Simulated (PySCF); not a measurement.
# MgAlCl₅, a complex of two parts: interaction energy, part 3 of 3

PySCF 2.14.0. Atoms count from 0, parts from 1. The steps go on from the part before.

## 10. Counterpoise and decomposition: 1.88 Å

What the job is given:

```
{"job": {"kind": "inter", "xc": "PBE0", "basis": "def2-SVPD", "disp": "d3bj"}, "charge": 0, "multiplicity": 1, "parts": [{"atoms": "0-3", "charge": 0, "multiplicity": 1}, {"atoms": "4-6", "charge": 0, "multiplicity": 1}]}
Cl    -0.438122     0.113049     2.338040
Al    -0.994448    -0.033333     0.347363
Cl    -0.448809     1.536797    -1.106724
Cl    -0.326376    -1.734429    -0.891020
Cl    -2.009441    -0.385863    -4.402440
Mg    -1.430625    -0.224173    -2.290300
Cl    -2.801756    -0.134251    -0.148666
```

With the program's defaults for keys left out, this is: PBE0-D3(BJ)/def2-SVPD interaction energy, counterpoise and uncorrected, gas phase.

Standard output:

```text
part 1, own basis, geometry of the cluster: E = -1622.1548480795 (as before)

part 2, own basis, geometry of the cluster: E = -1119.8471962777 (as before)

part 1, own basis, relaxed alone: E = -1622.1875142833 (as before)

part 2, own basis, relaxed alone: E = -1119.8772755872 (as before)

cluster
final grid: 82152 points
cycle   1  E = -2742.0270606437  dE = -1.583e-01  |g| = 4.329e-01  |ddm| = 4.355e+00
cycle   2  E = -2742.0244711671  dE =  2.589e-03  |g| = 4.503e-01  |ddm| = 1.741e+00
cycle   3  E = -2742.0840299376  dE = -5.956e-02  |g| = 4.583e-02  |ddm| = 8.929e-01
cycle   4  E = -2742.0846473513  dE = -6.174e-04  |g| = 9.804e-03  |ddm| = 9.652e-02
cycle   5  E = -2742.0846758078  dE = -2.846e-05  |g| = 3.184e-03  |ddm| = 2.810e-02
cycle   6  E = -2742.0846786810  dE = -2.873e-06  |g| = 3.843e-04  |ddm| = 7.095e-03
cycle   7  E = -2742.0846787259  dE = -4.489e-08  |g| = 1.731e-04  |ddm| = 9.639e-04
cycle   8  E = -2742.0846787349  dE = -8.980e-09  |g| = 2.539e-05  |ddm| = 3.341e-04
cycle   9  E = -2742.0846787351  dE = -1.937e-10  |g| = 9.849e-06  |ddm| = 8.838e-05
converged SCF energy = -2742.0846787351

part 1 in the basis of the cluster
final grid: 82152 points
cycle   1  E = -1622.1589000969  dE = -4.055e-03  |g| = 5.068e-03  |ddm| = 2.385e+00
cycle   2  E = -1622.1589073402  dE = -7.243e-06  |g| = 2.007e-03  |ddm| = 1.141e-01
cycle   3  E = -1622.1589080537  dE = -7.136e-07  |g| = 1.347e-03  |ddm| = 1.213e-02
cycle   4  E = -1622.1589086149  dE = -5.612e-07  |g| = 2.792e-04  |ddm| = 3.044e-03
cycle   5  E = -1622.1589086369  dE = -2.201e-08  |g| = 4.337e-05  |ddm| = 6.401e-04
cycle   6  E = -1622.1589086375  dE = -5.264e-10  |g| = 1.108e-05  |ddm| = 1.195e-04
converged SCF energy = -1622.1589086375

part 2 in the basis of the cluster
final grid: 82152 points
cycle   1  E = -1119.8513942234  dE = -4.190e-03  |g| = 6.659e-03  |ddm| = 1.662e+00
cycle   2  E = -1119.8514048004  dE = -1.058e-05  |g| = 4.958e-03  |ddm| = 1.069e-01
cycle   3  E = -1119.8514125094  dE = -7.709e-06  |g| = 1.275e-03  |ddm| = 1.616e-02
cycle   4  E = -1119.8514129792  dE = -4.698e-07  |g| = 4.190e-04  |ddm| = 4.938e-03
cycle   5  E = -1119.8514130281  dE = -4.889e-08  |g| = 5.951e-05  |ddm| = 9.080e-04
cycle   6  E = -1119.8514130290  dE = -8.990e-10  |g| = 2.516e-05  |ddm| = 1.647e-04
converged SCF energy = -1119.8514130290

Interaction energy (kcal/mol)
  counterpoise      -51.100
  uncorrected       -56.291
  dispersion part    -4.440
  deformation        39.362
  binding           -11.738

Decomposition of the uncorrected value (kcal/mol)
  electrostatic    -204.711
  Pauli             288.331
  orbital          -135.471
  dispersion         -4.440

Charge of each part in the cluster: -0.046 0.046
```

Run time: 40 s. Hardware: 1 thread of Arm Neoverse N1, shared host; peak memory 0.63 GiB.

Counterpoise interaction energy: -51.10 kcal/mol.

## 11. Interaction energy: 1.77 Å

Same as in step 10 but for these lines:

```diff
@@ -5,4 +5,4 @@
 Cl    -0.326376    -1.734429    -0.891020
-Cl    -2.009441    -0.385863    -4.402440
-Mg    -1.430625    -0.224173    -2.290300
-Cl    -2.801756    -0.134251    -0.148666
+Cl    -1.903129    -0.379927    -4.373261
+Mg    -1.324313    -0.218237    -2.261121
+Cl    -2.695444    -0.128315    -0.119487
```

Method: PBE0-D3(BJ)/def2-SVPD interaction energy, counterpoise and uncorrected, gas phase.

Standard output:

```text
part 1, own basis, geometry of the cluster: E = -1622.1548480795 (as before)

part 2, own basis, geometry of the cluster: E = -1119.8471962777 (as before)

part 1, own basis, relaxed alone: E = -1622.1875142833 (as before)

part 2, own basis, relaxed alone: E = -1119.8772755872 (as before)

cluster
final grid: 82152 points
cycle   1  E = -2741.9670234254  dE = -1.727e-01  |g| = 4.788e-01  |ddm| = 4.742e+00
cycle   2  E = -2741.9632011572  dE =  3.822e-03  |g| = 4.983e-01  |ddm| = 2.121e+00
cycle   3  E = -2742.0354967214  dE = -7.230e-02  |g| = 5.123e-02  |ddm| = 1.061e+00
cycle   4  E = -2742.0362685411  dE = -7.718e-04  |g| = 1.011e-02  |ddm| = 1.068e-01
cycle   5  E = -2742.0362983962  dE = -2.986e-05  |g| = 3.369e-03  |ddm| = 2.929e-02
cycle   6  E = -2742.0363015791  dE = -3.183e-06  |g| = 3.905e-04  |ddm| = 7.495e-03
cycle   7  E = -2742.0363016241  dE = -4.501e-08  |g| = 1.843e-04  |ddm| = 1.017e-03
cycle   8  E = -2742.0363016343  dE = -1.016e-08  |g| = 2.642e-05  |ddm| = 3.733e-04
cycle   9  E = -2742.0363016345  dE = -1.983e-10  |g| = 1.043e-05  |ddm| = 9.731e-05
converged SCF energy = -2742.0363016345

part 1 in the basis of the cluster
final grid: 82152 points
cycle   1  E = -1622.1592398372  dE = -4.395e-03  |g| = 5.391e-03  |ddm| = 2.488e+00
cycle   2  E = -1622.1592477202  dE = -7.883e-06  |g| = 2.273e-03  |ddm| = 1.200e-01
cycle   3  E = -1622.1592487028  dE = -9.825e-07  |g| = 1.458e-03  |ddm| = 1.360e-02
cycle   4  E = -1622.1592493585  dE = -6.557e-07  |g| = 3.083e-04  |ddm| = 3.367e-03
cycle   5  E = -1622.1592493853  dE = -2.680e-08  |g| = 4.501e-05  |ddm| = 7.099e-04
cycle   6  E = -1622.1592493858  dE = -5.552e-10  |g| = 1.256e-05  |ddm| = 1.314e-04
converged SCF energy = -1622.1592493858

part 2 in the basis of the cluster
final grid: 82152 points
cycle   1  E = -1119.8516078852  dE = -4.408e-03  |g| = 7.033e-03  |ddm| = 1.653e+00
cycle   2  E = -1119.8516192122  dE = -1.133e-05  |g| = 5.222e-03  |ddm| = 1.046e-01
cycle   3  E = -1119.8516277531  dE = -8.541e-06  |g| = 1.349e-03  |ddm| = 1.673e-02
cycle   4  E = -1119.8516282792  dE = -5.260e-07  |g| = 4.446e-04  |ddm| = 4.925e-03
cycle   5  E = -1119.8516283341  dE = -5.488e-08  |g| = 6.293e-05  |ddm| = 9.594e-04
cycle   6  E = -1119.8516283351  dE = -9.918e-10  |g| = 2.632e-05  |ddm| = 1.750e-04
converged SCF energy = -1119.8516283351

Interaction energy (kcal/mol)
  counterpoise      -20.491
  uncorrected       -26.034
  dispersion part    -4.537
  deformation        39.362
  binding            18.871

Decomposition of the uncorrected value (kcal/mol)
  electrostatic    -244.900
  Pauli             375.230
  orbital          -151.827
  dispersion         -4.537

Charge of each part in the cluster: -0.036 0.036
```

Wall time 39 s (1 thread of Arm Neoverse N1, shared host); peak memory 0.64 GiB.

In short: -20.49 kcal/mol with counterpoise, basis-set superposition error 5.54.

## 12. Interaction energy: 4.42 Å

Same as in step 11 but for these lines:

```diff
@@ -5,4 +5,4 @@
 Cl    -0.326376    -1.734429    -0.891020
-Cl    -1.903129    -0.379927    -4.373261
-Mg    -1.324313    -0.218237    -2.261121
-Cl    -2.695444    -0.128315    -0.119487
+Cl    -4.454623    -0.522399    -5.073537
+Mg    -3.875807    -0.360709    -2.961397
+Cl    -5.246938    -0.270787    -0.819763
```

Level: PBE0-D3(BJ)/def2-SVPD interaction energy, counterpoise and uncorrected, gas phase.

Standard output:

```text
part 1, own basis, geometry of the cluster: E = -1622.1548480795 (as before)

part 2, own basis, geometry of the cluster: E = -1119.8471962777 (as before)

part 1, own basis, relaxed alone: E = -1622.1875142833 (as before)

part 2, own basis, relaxed alone: E = -1119.8772755872 (as before)

cluster
final grid: 82152 points
cycle   1  E = -2742.0139071648  dE = -4.786e-03  |g| = 4.319e-02  |ddm| = 7.834e-01
cycle   2  E = -2742.0140818897  dE = -1.747e-04  |g| = 4.030e-02  |ddm| = 1.078e-01
cycle   3  E = -2742.0146004806  dE = -5.186e-04  |g| = 5.299e-03  |ddm| = 5.111e-02
cycle   4  E = -2742.0146095523  dE = -9.072e-06  |g| = 1.338e-03  |ddm| = 9.809e-03
cycle   5  E = -2742.0146104888  dE = -9.365e-07  |g| = 4.361e-04  |ddm| = 3.897e-03
cycle   6  E = -2742.0146105534  dE = -6.461e-08  |g| = 9.914e-05  |ddm| = 8.644e-04
cycle   7  E = -2742.0146105569  dE = -3.482e-09  |g| = 3.153e-05  |ddm| = 2.065e-04
cycle   8  E = -2742.0146105572  dE = -3.392e-10  |g| = 5.193e-06  |ddm| = 5.533e-05
converged SCF energy = -2742.0146105572

part 1 in the basis of the cluster
final grid: 82152 points
cycle   1  E = -1622.1557282163  dE = -8.777e-04  |g| = 1.382e-03  |ddm| = 5.588e-01
cycle   2  E = -1622.1557290639  dE = -8.476e-07  |g| = 6.410e-04  |ddm| = 2.250e-02
cycle   3  E = -1622.1557291336  dE = -6.977e-08  |g| = 4.353e-04  |ddm| = 2.247e-03
cycle   4  E = -1622.1557291929  dE = -5.931e-08  |g| = 6.072e-05  |ddm| = 7.311e-04
cycle   5  E = -1622.1557291940  dE = -1.111e-09  |g| = 9.014e-06  |ddm| = 1.005e-04
cycle   6  E = -1622.1557291941  dE = -2.456e-11  |g| = 2.776e-06  |ddm| = 1.923e-05
converged SCF energy = -1622.1557291941

part 2 in the basis of the cluster
final grid: 82152 points
cycle   1  E = -1119.8478163187  dE = -6.174e-04  |g| = 1.401e-03  |ddm| = 4.331e-01
cycle   2  E = -1119.8478171353  dE = -8.166e-07  |g| = 9.456e-04  |ddm| = 1.904e-02
cycle   3  E = -1119.8478174007  dE = -2.653e-07  |g| = 3.308e-04  |ddm| = 1.893e-03
cycle   4  E = -1119.8478174344  dE = -3.378e-08  |g| = 7.349e-05  |ddm| = 6.833e-04
cycle   5  E = -1119.8478174360  dE = -1.538e-09  |g| = 1.166e-05  |ddm| = 1.014e-04
cycle   6  E = -1119.8478174360  dE = -3.752e-11  |g| = 4.005e-06  |ddm| = 2.197e-05
converged SCF energy = -1119.8478174360

Interaction energy (kcal/mol)
  counterpoise       -8.408
  uncorrected        -9.348
  dispersion part    -1.465
  deformation        39.362
  binding            30.954

Decomposition of the uncorrected value (kcal/mol)
  electrostatic      -4.589
  Pauli               0.152
  orbital            -3.445
  dispersion         -1.465

Charge of each part in the cluster: -0.004 0.004
```

Run time: 33 s. Hardware: 1 thread of Arm Neoverse N1, shared host; peak memory 0.63 GiB.

In short: -8.41 kcal/mol with counterpoise, basis-set superposition error 0.94.

## 13. Interaction energy: 6.62 Å

Same as in step 12 but for these lines:

```diff
@@ -5,4 +5,4 @@
 Cl    -0.326376    -1.734429    -0.891020
-Cl    -4.454623    -0.522399    -5.073537
-Mg    -3.875807    -0.360709    -2.961397
-Cl    -5.246938    -0.270787    -0.819763
+Cl    -6.580868    -0.641126    -5.657100
+Mg    -6.002052    -0.479436    -3.544960
+Cl    -7.373183    -0.389514    -1.403326
```

Level: PBE0-D3(BJ)/def2-SVPD interaction energy, counterpoise and uncorrected, gas phase.

Standard output:

```text
part 1, own basis, geometry of the cluster: E = -1622.1548480795 (as before)

part 2, own basis, geometry of the cluster: E = -1119.8471962777 (as before)

part 1, own basis, relaxed alone: E = -1622.1875142833 (as before)

part 2, own basis, relaxed alone: E = -1119.8772755872 (as before)

cluster
final grid: 82152 points
cycle   1  E = -2742.0027542933  dE = -3.746e-04  |g| = 1.314e-02  |ddm| = 1.983e-01
cycle   2  E = -2742.0027619814  dE = -7.688e-06  |g| = 1.270e-02  |ddm| = 3.411e-02
cycle   3  E = -2742.0028126066  dE = -5.063e-05  |g| = 1.471e-03  |ddm| = 1.666e-02
cycle   4  E = -2742.0028132454  dE = -6.387e-07  |g| = 2.408e-04  |ddm| = 2.355e-03
cycle   5  E = -2742.0028132640  dE = -1.858e-08  |g| = 9.487e-05  |ddm| = 4.928e-04
cycle   6  E = -2742.0028132669  dE = -2.936e-09  |g| = 1.969e-05  |ddm| = 1.808e-04
cycle   7  E = -2742.0028132670  dE = -1.455e-10  |g| = 5.402e-06  |ddm| = 3.451e-05
converged SCF energy = -2742.0028132670

part 1 in the basis of the cluster
final grid: 82152 points
cycle   1  E = -1622.1549984162  dE = -1.503e-04  |g| = 3.897e-04  |ddm| = 1.277e-01
cycle   2  E = -1622.1549985335  dE = -1.172e-07  |g| = 1.128e-04  |ddm| = 4.423e-03
cycle   3  E = -1622.1549985335  dE = -5.048e-11  |g| = 1.130e-04  |ddm| = 3.827e-04
cycle   4  E = -1622.1549985375  dE = -4.013e-09  |g| = 7.962e-06  |ddm| = 1.751e-04
cycle   5  E = -1622.1549985375  dE = -1.933e-11  |g| = 2.356e-06  |ddm| = 1.784e-05
converged SCF energy = -1622.1549985375

part 2 in the basis of the cluster
final grid: 82152 points
cycle   1  E = -1119.8473001370  dE = -1.037e-04  |g| = 3.252e-04  |ddm| = 1.182e-01
cycle   2  E = -1119.8473002206  dE = -8.357e-08  |g| = 1.214e-04  |ddm| = 4.495e-03
cycle   3  E = -1119.8473002223  dE = -1.696e-09  |g| = 9.879e-05  |ddm| = 3.479e-04
cycle   4  E = -1119.8473002254  dE = -3.128e-09  |g| = 6.309e-06  |ddm| = 1.470e-04
cycle   5  E = -1119.8473002254  dE = -8.640e-12  |g| = 1.281e-06  |ddm| = 8.955e-06
converged SCF energy = -1119.8473002254

Interaction energy (kcal/mol)
  counterpoise       -0.528
  uncorrected        -0.687
  dispersion part    -0.205
  deformation        39.362
  binding            38.835

Decomposition of the uncorrected value (kcal/mol)
  electrostatic      -0.187
  Pauli              -0.023
  orbital            -0.272
  dispersion         -0.205

Charge of each part in the cluster: -0.000 0.000
```

Wall time 26 s (1 thread of Arm Neoverse N1, shared host); peak memory 0.63 GiB.

In short: -0.53 kcal/mol with counterpoise, basis-set superposition error 0.16.

## 14. The curve

Energies in kcal/mol, with wall time:

| distance | counterpoise | BSSE | electrostatic | Pauli | orbital | dispersion | time |
| --- | --- | --- | --- | --- | --- | --- | --- |
| 1.77 Å | -20.49 | 5.54 | -244.9 | 375.2 | -151.8 | -4.54 | 39 s |
| 1.88 Å | -51.10 | 5.19 | -204.7 | 288.3 | -135.5 | -4.44 | 40 s |
| 1.99 Å | -68.39 | 4.87 | -170.1 | 221.2 | -120.0 | -4.34 | 40 s |
| 2.10 Å | -76.82 | 4.57 | -140.9 | 169.2 | -105.5 | -4.23 | 39 s |
| 2.21 Å | -79.42 | 4.28 | -116.5 | 129.2 | -92.30 | -4.12 | 48 s |
| 2.32 Å | -78.25 | 4.00 | -96.40 | 98.46 | -80.31 | -4.00 | 40 s |
| 2.43 Å | -74.73 | 3.73 | -79.91 | 74.91 | -69.57 | -3.88 | 39 s |
| 2.76 Å | -58.42 | 2.97 | -46.36 | 32.76 | -44.29 | -3.49 | 37 s |
| 3.31 Å | -32.55 | 2.06 | -20.10 | 7.96 | -19.67 | -2.81 | 36 s |
| 4.42 Å | -8.41 | 0.94 | -4.59 | 0.15 | -3.44 | -1.47 | 33 s |
| 6.62 Å | -0.53 | 0.16 | -0.19 | -0.02 | -0.27 | -0.20 | 26 s |

## 15. What came out

The summary covers parts 1 to 3.

| quantity | value |
| --- | --- |
| point group | C3v |
| rotational constants (main isotopes) | 1.34, 0.43, 0.43 GHz |
| lowest point of the scan | -79.42 kcal/mol at 2.21 Å |

In words: Along the rigid scan the energy is lowest at Al1···Cl6 = 2.21 Å (-79.42 kcal/mol), and -0.53 remains at 6.62 Å.
